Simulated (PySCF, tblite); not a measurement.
# C₃H₇FGeSe: geometry, infrared bands and NMR shifts

What infrared bands and NMR shifts should C₃H₇FGeSe (`C[C@@H]1[Se][CH2][Ge@@H]1[F]`) show?

Programs: tblite 0.8.0 and PySCF 2.14.0, with density-fitted response routines of our own. Each step states its level of theory. These are calculated values for one molecule in the gas phase, unless marked as measured. Atoms count from 0, in the outputs and in this text.

### 1 Starting geometry

13 atoms, charge 0, multiplicity 1; geometry from: force field or distance geometry start.

Bonds of the start (Å): C0–C1 1.53, C1–Se2 1.95, Se2–C3 1.97, C3–Ge4 1.94, Ge4–F5 1.76, Ge4–C1 1.93, C0–H6 1.11, C0–H7 1.11, C0–H8 1.11, C1–H9 1.13, C3–H10 1.12, C3–H11 1.10, Ge4–H12 1.55.

### 2 Geometry optimisation with GFN2-xTB

Job settings and geometry (Å):

```
{"job": {"kind": "relax", "xc": "GFN2-xTB", "basis": "xTB"}, "charge": 0, "multiplicity": 1}
C      1.804400     0.269300     0.003300
C      0.575300    -0.411900     0.598900
Se    -0.042100    -1.878900    -0.530500
C     -1.629400    -0.711300    -0.581500
Ge    -0.991400     0.714700     0.561800
F     -0.728300     2.192400    -0.361000
H      2.074100     1.157000     0.615500
H      1.588200     0.609600    -1.029600
H      2.657600    -0.436700    -0.012900
H      0.777100    -0.774100     1.645000
H     -2.509800    -1.225000    -0.121900
H     -1.840100    -0.361700    -1.599700
H     -1.739900     0.857000     1.916400
```

Run with:

```bash
OMP_NUM_THREADS=1 python probes_run.py task.json out
```

The driver reads the jobs from task.json and runs them one after another.

The program printed:

```text
step      E/eV     max force
  0    -539.05899    2.806
  1    -539.23087    1.156
  2    -539.31508    0.772
  3    -539.37744    0.750
  4    -539.46863    0.999
  5    -539.52866    0.829
  6    -539.55976    0.431
  7    -539.57434    0.267
  8    -539.58319    0.239
  9    -539.59015    0.242
 10    -539.59559    0.197
 11    -539.59882    0.149
 12    -539.60144    0.164
 13    -539.60410    0.126
 14    -539.60647    0.154
 15    -539.60826    0.120
 16    -539.60936    0.083
 17    -539.60997    0.062
 18    -539.61037    0.054
 19    -539.61065    0.045
 20    -539.61089    0.045
 21    -539.61110    0.048
 22    -539.61131    0.044
 23    -539.61153    0.047
 24    -539.61178    0.053
 25    -539.61205    0.054
 26    -539.61233    0.061
 27    -539.61266    0.063
 28    -539.61302    0.076
 29    -539.61340    0.061
 30    -539.61374    0.047
 31    -539.61401    0.037
 32    -539.61424    0.045
 33    -539.61442    0.038
 34    -539.61456    0.035
 35    -539.61470    0.039
 36    -539.61487    0.044
 37    -539.61510    0.056
 38    -539.61540    0.051
 39    -539.61575    0.061
 40    -539.61609    0.065
 41    -539.61637    0.052
 42    -539.61655    0.034
 43    -539.61665    0.026
 44    -539.61673    0.027
 45    -539.61679    0.030
 46    -539.61686    0.030
 47    -539.61693    0.026
 48    -539.61699    0.020
 49    -539.61706    0.020
 50    -539.61712    0.021
 51    -539.61720    0.027
 52    -539.61728    0.027
 53    -539.61735    0.018
 54    -539.61739    0.015
 55    -539.61742    0.019
 56    -539.61747    0.026
 57    -539.61754    0.027
 58    -539.61760    0.017
 59    -539.61763    0.014
 60    -539.61766    0.015
 61    -539.61769    0.021
 62    -539.61774    0.027
 63    -539.61782    0.026
 64    -539.61790    0.024
 65    -539.61796    0.021
 66    -539.61801    0.015
 67    -539.61806    0.016
 68    -539.61811    0.024
 69    -539.61817    0.031
 70    -539.61826    0.035
 71    -539.61836    0.030
 72    -539.61845    0.022
 73    -539.61853    0.023
 74    -539.61861    0.029
 75    -539.61871    0.038
 76    -539.61887    0.041
 77    -539.61903    0.038
 78    -539.61916    0.024
 79    -539.61924    0.018
 80    -539.61930    0.021
 81    -539.61934    0.019
 82    -539.61937    0.011
 83    -539.61938    0.008
```

The steps of the relaxation: (not every step is listed)

| step | energy from step 0 (eV) | largest force (eV/Å) |
| --- | --- | --- |
| 0 | 0.0000 | 2.8064 |
| 1 | -0.1719 | 1.1565 |
| 2 | -0.2561 | 0.7722 |
| 3 | -0.3184 | 0.7495 |
| 4 | -0.4096 | 0.9989 |
| 5 | -0.4697 | 0.8285 |
| 6 | -0.5008 | 0.4306 |
| 7 | -0.5154 | 0.2672 |
| 8 | -0.5242 | 0.2392 |
| 15 | -0.5493 | 0.1195 |
| 22 | -0.5523 | 0.0437 |
| 29 | -0.5544 | 0.0614 |
| 36 | -0.5559 | 0.0440 |
| 43 | -0.5577 | 0.0259 |
| 50 | -0.5581 | 0.0212 |
| 57 | -0.5585 | 0.0273 |
| 64 | -0.5589 | 0.0241 |
| 71 | -0.5594 | 0.0295 |
| 78 | -0.5602 | 0.0243 |
| 79 | -0.5602 | 0.0185 |
| 80 | -0.5603 | 0.0214 |
| 81 | -0.5603 | 0.0186 |
| 82 | -0.5604 | 0.0112 |
| 83 | -0.5604 | 0.0076 |

Distances of close pairs at the start and the end, largest changes first:

| bond | before (Å) | after (Å) | change (Å) |
| --- | --- | --- | --- |
| Se2–Ge4 | 2.970 | 2.849 | -0.121 |
| C1–Ge4 | 1.930 | 2.013 | +0.083 |
| C1–Se2 | 1.952 | 2.011 | +0.059 |
| C3–Ge4 | 1.936 | 1.993 | +0.057 |
| C1–H9 | 1.125 | 1.090 | -0.035 |
| C3–H10 | 1.118 | 1.087 | -0.031 |
| Ge4–H12 | 1.554 | 1.527 | -0.027 |
| C0–H6 | 1.112 | 1.090 | -0.021 |

The end geometry stands in the next job.

### 3 Harmonic vibrations with GFN2-xTB

Job settings and geometry (Å):

```
{"job": {"kind": "ir", "xc": "GFN2-xTB", "basis": "xTB"}, "charge": 0, "multiplicity": 1}
C      1.840171     0.257803    -0.037382
C      0.692737    -0.371821     0.721621
Se    -0.155607    -1.910797    -0.255966
C     -1.699745    -0.720904    -0.646862
Ge    -1.050839     0.633240     0.662901
F     -0.834879     2.194892    -0.139587
H      2.222633     1.111530     0.522200
H      1.508709     0.611820    -1.013248
H      2.649057    -0.457599    -0.182603
H      1.014793    -0.719975     1.703367
H     -2.640020    -1.225674    -0.439469
H     -1.679773    -0.402500    -1.688122
H     -1.871624     1.000471     1.896830
```

The program printed:

```text
mode    cm-1     km/mol
  1      45.6      6.46
  2     112.1      8.39
  3     154.1      8.85
  4     200.4      1.63
  5     209.4      1.23
  6     217.6      5.88
  7     303.8      9.45
  8     451.1     94.10
  9     474.1     30.17
 10     497.7     29.06
 11     527.0     12.15
 12     550.4     70.19
 13     577.3    121.69
 14     605.6     12.28
 15     683.5     51.34
 16     925.3      7.63
 17     972.9      9.80
 18     999.0      4.64
 19    1038.8      5.37
 20    1061.3     12.56
 21    1084.7     12.28
 22    1241.0      9.98
 23    1393.5      1.68
 24    1403.1      6.56
 25    1473.0      6.30
 26    1478.6      3.52
 27    1777.8    553.44
 28    2948.2     23.39
 29    2968.2      6.29
 30    2991.6      9.90
 31    3000.2     25.41
 32    3005.9     21.81
 33    3011.1      9.61
```

Which atoms move in the most intense modes:

| cm⁻¹ | km/mol | atoms |
| --- | --- | --- |
| 451 | 94.1 | F5 67 %, Ge4 15 % |
| 474 | 30.2 | H12 46 %, C1 15 % |
| 498 | 29.1 | C1 55 % |
| 550 | 70.2 | H12 55 %, C1 23 % |
| 577 | 121.7 | H12 57 %, C3 15 %, C1 11 % |
| 684 | 51.3 | H10 35 %, H11 27 %, C3 25 % |
| 1778 | 553.4 | H12 98 % |
| 3000 | 25.4 | H6 83 % |

### 4 Shielding tensors: PBE0/pcSseg-1

Same as in step 3 but for these lines:

```diff
@@ -1,2 +1,2 @@
-{"job": {"kind": "ir", "xc": "GFN2-xTB", "basis": "xTB"}, "charge": 0, "multiplicity": 1}
+{"job": {"kind": "nmr", "xc": "PBE0", "basis": "pcSseg-1"}, "charge": 0, "multiplicity": 1}
 C      1.840171     0.257803    -0.037382
```

Level: GIAO PBE0/pcSseg-1 NMR shielding, non-relativistic, gas phase.

The program printed:

```text
coarse grid: 52896 points
cycle   1  E = -4695.5432562649  dE = -1.245e+00  |g| = 1.254e+00  |ddm| = 3.537e+00
cycle   2  E = -4695.3680519248  dE =  1.752e-01  |g| = 1.546e+00  |ddm| = 1.536e+00
cycle   3  E = -4695.6594463595  dE = -2.914e-01  |g| = 3.184e-01  |ddm| = 1.147e+00
cycle   4  E = -4695.6735649495  dE = -1.412e-02  |g| = 9.071e-02  |ddm| = 2.385e-01
cycle   5  E = -4695.6745242290  dE = -9.593e-04  |g| = 1.964e-02  |ddm| = 7.000e-02
cycle   6  E = -4695.6745927456  dE = -6.852e-05  |g| = 6.923e-03  |ddm| = 2.128e-02
cycle   7  E = -4695.6746047912  dE = -1.205e-05  |g| = 1.940e-03  |ddm| = 7.338e-03
cycle   8  E = -4695.6746053009  dE = -5.096e-07  |g| = 3.227e-04  |ddm| = 1.555e-03
final grid: 108944 points
cycle   9  E = -4695.6745832944  dE = -4.206e-08  |g| = 4.732e-04  |ddm| = 1.669e-03
cycle  10  E = -4695.6745832101  dE =  8.433e-08  |g| = 7.606e-04  |ddm| = 1.115e-03
cycle  11  E = -4695.6745833419  dE = -1.318e-07  |g| = 5.951e-05  |ddm| = 7.109e-04
cycle  12  E = -4695.6745833426  dE = -6.885e-10  |g| = 5.936e-06  |ddm| = 5.544e-05
converged SCF energy = -4695.6745833426

GIAO shielding tensors (ppm)
atom      isotropic    diamagn.    paramagn.     s11        s22        s33       span
  0 C      163.250     245.451     -82.201    143.244    161.812    184.695     41.452
  1 C      127.846     250.690    -122.844     77.404    135.914    170.220     92.815
  2 Se    1461.681    2998.856   -1537.175    915.521   1265.039   2204.483   1288.962
  3 C      153.514     252.918     -99.404    104.241    162.102    194.200     89.959
  4 Ge    1248.725    2753.114   -1504.389   1201.929   1234.200   1310.047    108.118
  5 F      358.555     476.851    -118.295    269.459    385.629    420.577    151.118
  6 H       29.930      28.648       1.283     24.711     26.846     38.234     13.523
  7 H       29.354      29.479      -0.125     25.689     28.963     33.409      7.720
  8 H       29.926      28.668       1.258     25.248     27.652     36.878     11.630
  9 H       27.695      31.167      -3.471     23.099     26.405     33.582     10.483
 10 H       28.740      29.471      -0.732     23.349     26.138     36.732     13.384
 11 H       27.855      29.895      -2.040     23.252     25.192     35.121     11.869
 12 H       25.142      26.848      -1.707     18.341     20.124     36.960     18.619
```

Run time: 68 s. Hardware: 1 thread of Arm Neoverse N1, shared host; peak memory 0.78 GiB.

The references, computed at this level on geometries of the same kind, shield at (ppm): 1H TMS 31.72, 13C TMS 186.9, 19F CFCl3 170.9, 77Se Me2Se 1758, 73Ge GeMe4 1331. Their shielding less the atom's gives the shift. The references are single molecules in the gas phase, so shifts against H2O, NH3, PH3, H3PO4 or CFCl3 are not on the usual liquid scales and can be off by tens of ppm. Atoms listed in one row are averaged.

| atoms | environment | σ (ppm) | δ (ppm) |
| --- | --- | --- | --- |
| C1 | sp3 CH bonded to Ge and Se | 127.8 | 59.1 |
| C3 | sp3 CH2 bonded to Ge and Se | 153.5 | 33.4 |
| C0 | methyl carbon | 163.3 | 23.7 |
| H12 | hydrogen on a germanium bonded to 2 C, F, in a 4-membered ring | 25.14 | 6.58 |
| H9 | hydrogen on an sp3 CH bonded to Ge and Se | 27.70 | 4.02 |
| H11 | hydrogen on an sp3 CH2 bonded to Ge and Se | 27.86 | 3.86 |
| H10 | hydrogen on an sp3 CH2 bonded to Ge and Se | 28.74 | 2.98 |
| H6, H7, H8 | hydrogen on a methyl carbon | 29.74 | 1.98 |
| Se2 | selenium bonded to 2 C, in a 4-membered ring | 1462 | 297 |
| Ge4 | germanium bonded to 2 C, F, H, in a 4-membered ring | 1249 | 82 |
| F5 | fluorine bonded to Ge | 358.6 | -187.6 |

The run also stored atomic charges by several schemes (e):

| atoms | Mulliken | IAO | Hirshfeld | ESP fit |
| --- | --- | --- | --- | --- |
| C0 | -0.16 | -0.41 | -0.13 | -0.33 |
| C1 | -0.61 | -0.44 | -0.11 | 0.13 |
| Se2 | -0.08 | 0.11 | 0.02 | -0.19 |
| C3 | -0.51 | -0.64 | -0.18 | -0.30 |
| Ge4 | 0.99 | 1.06 | 0.47 | 0.28 |
| F5 | -0.50 | -0.53 | -0.26 | -0.27 |

Mayer bond orders: C0–C1 0.97, C1–Se2 0.97, Se2–C3 0.98, C3–Ge4 0.88, Ge4–F5 0.80, Ge4–C1 0.82.

Ring of atoms C1, Se2, C3, Ge4: NICS(0) -5.1, NICS(1) -1.2, NICS(1)zz 6.0 ppm (means of both faces; NICS(1) differs between them: -2.3 and -0.1).

Orbitals, density, ELF and potential are computed afterwards from the orbital file.

Frontier orbitals at PBE0/pcSseg-1, with the share of their density that lies nearest to each atom:

| orbital | energy (eV) | lies on |
| --- | --- | --- |
| HOMO | -6.42 | Se2 80 % |
| LUMO | -0.59 | Se2 39 %; C1, C3 about 11 % each; Ge4 11 % |

ELF in a plane through or near 6 of the atoms.

Values, 10 rows by 14 columns:
```
0.00 0.00 0.00 0.00 0.00 0.00 0.00 0.00 0.00 0.00 0.00 0.00 0.00 0.00
0.00 0.00 0.00 0.00 0.00 0.00 0.00 0.00 0.01 0.02 0.00 0.00 0.00 0.00
0.00 0.00 0.00 0.00 0.00 0.00 0.00 0.02 0.06 0.26 0.15 0.00 0.00 0.00
0.00 0.00 0.01 0.71 0.81 0.02 0.06 0.19 0.15 0.43 0.11 0.01 0.00 0.00
0.00 0.00 0.11 0.96 0.99 0.43 0.55 0.19 0.69 0.30 0.22 0.02 0.00 0.00
0.00 0.00 0.07 0.60 0.45 0.53 0.57 0.27 0.61 0.49 0.85 0.87 0.04 0.00
0.00 0.00 0.43 1.00 0.99 0.23 0.30 0.56 0.78 0.43 0.96 0.98 0.08 0.00
0.00 0.00 0.00 0.32 0.08 0.04 0.87 0.84 0.66 0.19 0.08 0.06 0.00 0.00
0.00 0.00 0.00 0.00 0.00 0.06 0.72 0.81 0.42 0.04 0.00 0.00 0.00 0.00
0.00 0.00 0.00 0.00 0.00 0.00 0.00 0.02 0.01 0.00 0.00 0.00 0.00 0.00
```
The map spans 10.8 Å across and 9.4 Å up, centred on the molecule. Atoms in the plane (x, y in Å): C0 (-1.8, -0.2), C3 (1.8, -0.7), Ge4 (0.9, 1.0), H6 (-2.4, 0.8), H8 (-2.5, -1.0), H10 (2.8, -0.9).

log10 of the density (e/Å³) in the same plane.

Ten even steps from ' ' (-4.0) to '@' (1.7):
```
                                                        
                                                        
                          ....::::::::....              
                        ..::::--------::::..            
                ........::----========--::::..          
          ..::::::::::::--==++++++++++==--::::          
        ..----======----==++++******++==--::::..        
      ..::==++****++++==++****@@@@##**++==--::..        
      ..--==++**##****++++****%%@@##**++==----::..      
      ::--==++**######**********##******++==--::..      
      ::--==++**##%%####****++++**######**++++--::..    
      ::--++++######********++****##@@####**++==::..    
      ::--==++******++++++********######****++==::..    
      ..::--==++++======++**********++++++====--::      
        ..::----------==++********++++====----::..      
            ....::::--==++++++++++====--::::..          
                ..::::--==========----::....            
                  ....::----------::::..                
                      ....::::::....                    
                                                        
```
The map spans 10.8 Å across and 9.4 Å up, centred on the molecule. Atoms in the plane (x, y in Å): C0 (-1.8, -0.2), C3 (1.8, -0.7), Ge4 (0.9, 1.0), H6 (-2.4, 0.8), H8 (-2.5, -1.0), H10 (2.8, -0.9).

On the surface of density 0.002 e/bohr³ the electrostatic potential runs from -1.34 V near F5 to 1.46 V near H12.

### 5 Summary of results

| quantity | value |
| --- | --- |
| strongest single infrared mode (GFN2-xTB) | 1778 cm⁻¹, 553 km/mol |
| zero-point energy (GFN2-xTB) | 54.9 kcal/mol |
| 13C shifts against TMS (PBE0/pcSseg-1) | 59.1, 33.4, 23.7 ppm |
| 1H shifts against TMS (PBE0/pcSseg-1, means over atoms taken as alike) | 6.58, 4.02, 3.86, 2.98, 1.98 ppm |
| 77Se shifts against Me2Se (PBE0/pcSseg-1) | 297 ppm |
| 73Ge shifts against GeMe4 (PBE0/pcSseg-1) | 82 ppm |
| 19F shifts against CFCl3 (PBE0/pcSseg-1) | -187.6 ppm |
| surface potential, least and greatest | -1.34 V and 1.46 V |

In words: No mode is imaginary among the 33: a minimum at this level. The strongest single mode, at 1778 cm⁻¹, moves mainly H12. Unscaled tight-binding wavenumbers are off by several per cent, some by more. Its intensities can rank the bands wrongly. At PBE0/pcSseg-1: The widest tensor belongs to Se2: span 1289 ppm, with a paramagnetic part of -1537 ppm. At PBE0/pcSseg-1, counted by nearest atom on the grid, the HOMO lies on Se2 80 %, the LUMO on Se2 39 %; C1, C3 about 11 % each. Spin-orbit coupling is left out, which matters for shieldings and couplings at and beside the heavy atoms.
